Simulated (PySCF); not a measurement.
# One shape, several levels: C7H10 (3-ethylidene-1,4-pentadiene)

Aim: a comparison of 6 runs (HF/STO-3G, BHLYP/6-31G*, CAM-B3LYP/6-31G*, PBE/6-31G*, wB97X/6-31G*, SCS-MP2/6-31G*) of C7H10 (3-ethylidene-1,4-pentadiene). The job is set up through a Python script.

The results are computed with PySCF 2.14.0.

3 further runs of the same task are left out: 3 set aside as unsound or not needed.

## Step 1: The molecule

C7H10 has 17 atoms, charge 0, and is taken as a singlet. As SMILES, `C=CC(C=C)=CC`. One bond was lengthened or shortened from a relaxed shape.

Bond lengths: C1–C2 1.325 Å, C2–C3 1.468 Å, C3–C4 1.459 Å, C4–C5 1.328 Å, C3–C6 1.343 Å, C6–C7 1.494 Å, C1–H8 1.077 Å, C1–H9 1.077 Å, C2–H10 1.246 Å, C4–H11 1.084 Å, C5–H12 1.077 Å, C5–H13 1.077 Å, C6–H14 1.082 Å, C7–H15 1.090 Å, C7–H16 1.087 Å, C7–H17 1.091 Å. Some angles: C1–C2–C3 124.8°, C2–C3–C4 119.9°, C2–C3–C6 120.5°, C4–C3–C6 119.6°, C3–C4–C5 126.0°, C3–C6–C7 124.8°, C1–C2–H10 119.7°, C3–C2–H10 115.5°, C2–C1–H8 121.8°, C2–C1–H9 121.7°.

## Step 2: A single-point energy at HF/STO-3G (run 1)

run.py reads:

```python
from pyscf import gto, scf

mol = gto.M(
    atom='''
C        2.161539      -0.123175      -0.189997
C        0.975419       0.426135       0.023983
C       -0.309241      -0.263995      -0.140607
C       -0.534451      -1.115025      -1.304347
C        0.183959      -1.114895      -2.420857
C       -1.286971      -0.110115       0.767293
C       -1.182891       0.732045       1.996503
H        2.264299      -1.147725      -0.507007
H        3.076169       0.425195      -0.036847
H        0.904510       1.600820       0.433680
H       -1.399361      -1.763795      -1.230387
H       -0.060421      -1.762215      -3.245957
H        1.031649      -0.464925      -2.556427
H       -2.224031      -0.630005       0.619243
H       -0.331951       0.425235       2.604643
H       -2.085131       0.653735       2.597043
H       -1.035101       1.781275       1.735053
''',
    basis='sto-3g',
    charge=0,
    max_memory=1860,
    verbose=3,
)

hf = scf.RHF(mol)
hf.conv_tol = 1e-10
hf.kernel()
if not hf.converged:
    hf = hf.newton().run(hf.mo_coeff, hf.mo_occ)

energy = hf.e_tot
print('Final energy', energy)
```

Run with:

```sh
$ OMP_NUM_THREADS=1 python run.py
```

The log of the run:

```text
converged SCF energy = -267.519489394262
Final energy -267.5194893942621
```

It took 0.86 s on 1 thread of Arm Neoverse V2, shared host; peak memory 0.1 GiB.

## Step 3: A single-point energy at BHLYP/6-31G(d) (spherical functions) (run 2)

run.py reads:

```python
from pyscf import gto, dft

mol = gto.M(
    atom='''
C      2.161539    -0.123175    -0.189997
C      0.975419     0.426135     0.023983
C     -0.309241    -0.263995    -0.140607
C     -0.534451    -1.115025    -1.304347
C      0.183959    -1.114895    -2.420857
C     -1.286971    -0.110115     0.767293
C     -1.182891     0.732045     1.996503
H      2.264299    -1.147725    -0.507007
H      3.076169     0.425195    -0.036847
H      0.904510     1.600820     0.433680
H     -1.399361    -1.763795    -1.230387
H     -0.060421    -1.762215    -3.245957
H      1.031649    -0.464925    -2.556427
H     -2.224031    -0.630005     0.619243
H     -0.331951     0.425235     2.604643
H     -2.085131     0.653735     2.597043
H     -1.035101     1.781275     1.735053
''',
    verbose=4,
    basis='6-31g*',
    max_memory=1860,
    spin=0,
    charge=0,
)

calc0 = dft.RKS(mol)
calc0.xc = 'bhandhlyp'
calc0.conv_tol = 1e-10
calc0.grids.level = 5
calc0.kernel()
if not calc0.converged:
    calc0 = calc0.newton().run(calc0.mo_coeff, calc0.mo_occ)

e_tot = calc0.e_tot
print(f'total energy: {e_tot:.8f} hartree')
```

Run with:

```sh
$ OMP_NUM_THREADS=1 python run.py
```

The log of the run:

```text
PySCF version 2.14.0

[... 87 lines left out ...]
converged SCF energy = -272.501510344822
total energy: -272.50151034 hartree
```

It took 53 s on 1 thread of Arm Neoverse V2, shared host; peak memory 0.67 GiB.

Runs 3 to 5 aren't shown in full; the table further down has their settings and results.

## Step 4: A single-point energy at SCS-MP2/6-31G(d) (spherical functions) (run 6)

run.py reads:

```python
from pyscf import gto, scf, mp

molecule = gto.M(
    atom='''
C      4.084717    -0.232767    -0.359042
C      1.843275     0.805278     0.045321
C     -0.584381    -0.498878    -0.265709
C     -1.009966    -2.107092    -2.464859
C      0.347632    -2.106846    -4.574757
C     -2.432023    -0.208087     1.449974
C     -2.235340     1.383365     3.772844
H      4.278905    -2.168886    -0.958104
H      5.813117     0.803502    -0.069631
H      1.709276     3.025111     0.819536
H     -2.644409    -3.333089    -2.325094
H     -0.114179    -3.330104    -6.133970
H      1.949534    -0.878581    -4.830947
H     -4.202809    -1.190537     1.170200
H     -0.627296     0.803578     4.922062
H     -3.940327     1.235380     4.907700
H     -1.956057     3.366122     3.278775
''',
    verbose=3,
    max_memory=1860,
    basis='6-31g*',
    unit='bohr',
)

mf = scf.RHF(molecule)
mf.conv_tol = 1e-10
mf.kernel()
if not mf.converged:
    mf = mf.newton().run(mf.mo_coeff, mf.mo_occ)

pt = mp.MP2(mf, frozen=7).run()
e_final = mf.e_tot + 1.2 * pt.e_corr_os + pt.e_corr_ss / 3
print('Final energy', e_final)
```

Run with:

```sh
$ OMP_NUM_THREADS=1 python run.py
```

The log of the run:

```text
converged SCF energy = -270.815238790603
E(RMP2) = -271.699911074082  E_corr = -0.88467228347905
E(SCS-RMP2) = -271.688151297504  E_corr = -0.872912506901082
Final energy -271.68815129750374
```

It took 5.4 s on 1 thread of Arm Neoverse V2, shared host; peak memory 0.41 GiB.

## Step 5: The series

| run | level | integration grid | frozen core orbitals | energy (Eh) | dipole moment (D) of the reference | HOMO energy (eV) | LUMO energy (eV) | wall time |
| --- | --- | --- | --- | --- | --- | --- | --- | --- |
| 1 | HF/STO-3G | – | – | -267.519489 | 0.42 | -6.51 | 6.43 | 0.86 s |
| 2 | BHLYP/6-31G* (spherical functions) | 5 | – | -272.501510 | 0.43 | -6.75 | 0.69 | 53 s |
| 3 | CAM-B3LYP/6-31G* (spherical functions) | 5 | – | -272.506851 | 0.46 | -7.11 | 0.76 | 84 s |
| 4 | PBE/6-31G* (spherical functions) | 5 | – | -272.298009 | 0.52 | -4.95 | -1.33 | 55 s |
| 5 | wB97X/6-31G* (spherical functions) | 5 | – | -272.602230 | 0.45 | -8.12 | 1.69 | 83 s |
| 6 | SCS-MP2/6-31G* (spherical functions) | – | 7 | -271.688151 | 0.39 | -7.99 | 3.38 | 5.4 s |

## Step 6: What came out

| quantity | value |
| --- | --- |
| run 6: total energy | -271.68815 Eh |
| run 6: dipole moment (Hartree–Fock density) | 0.39 D |
| run 6: HOMO energy (Hartree–Fock orbitals) | -7.99 eV |
| run 6: LUMO energy (Hartree–Fock orbitals) | 3.38 eV |
| run 6: HOMO–LUMO gap (Hartree–Fock orbitals) | 11.37 eV |
| run 6: correlation energy (7 core orbitals frozen) | -872.9 mEh |

What this shows: Over runs 1, 2, 3, 4, 5 the dipole moment (its size) runs from 0.42 D (HF/STO-3G) to 0.52 D (PBE/6-31G*). The two ends differ in method and basis. Over runs 1, 2, 3, 4, 5 the HOMO–LUMO gap runs from 3.62 eV (PBE/6-31G*) to 12.93 eV (HF/STO-3G). Totals of different functionals can't be ranked against each other. In run 1 the basis is minimal, so the values are rough. All runs together took 4.7 min, the longest 84 s.
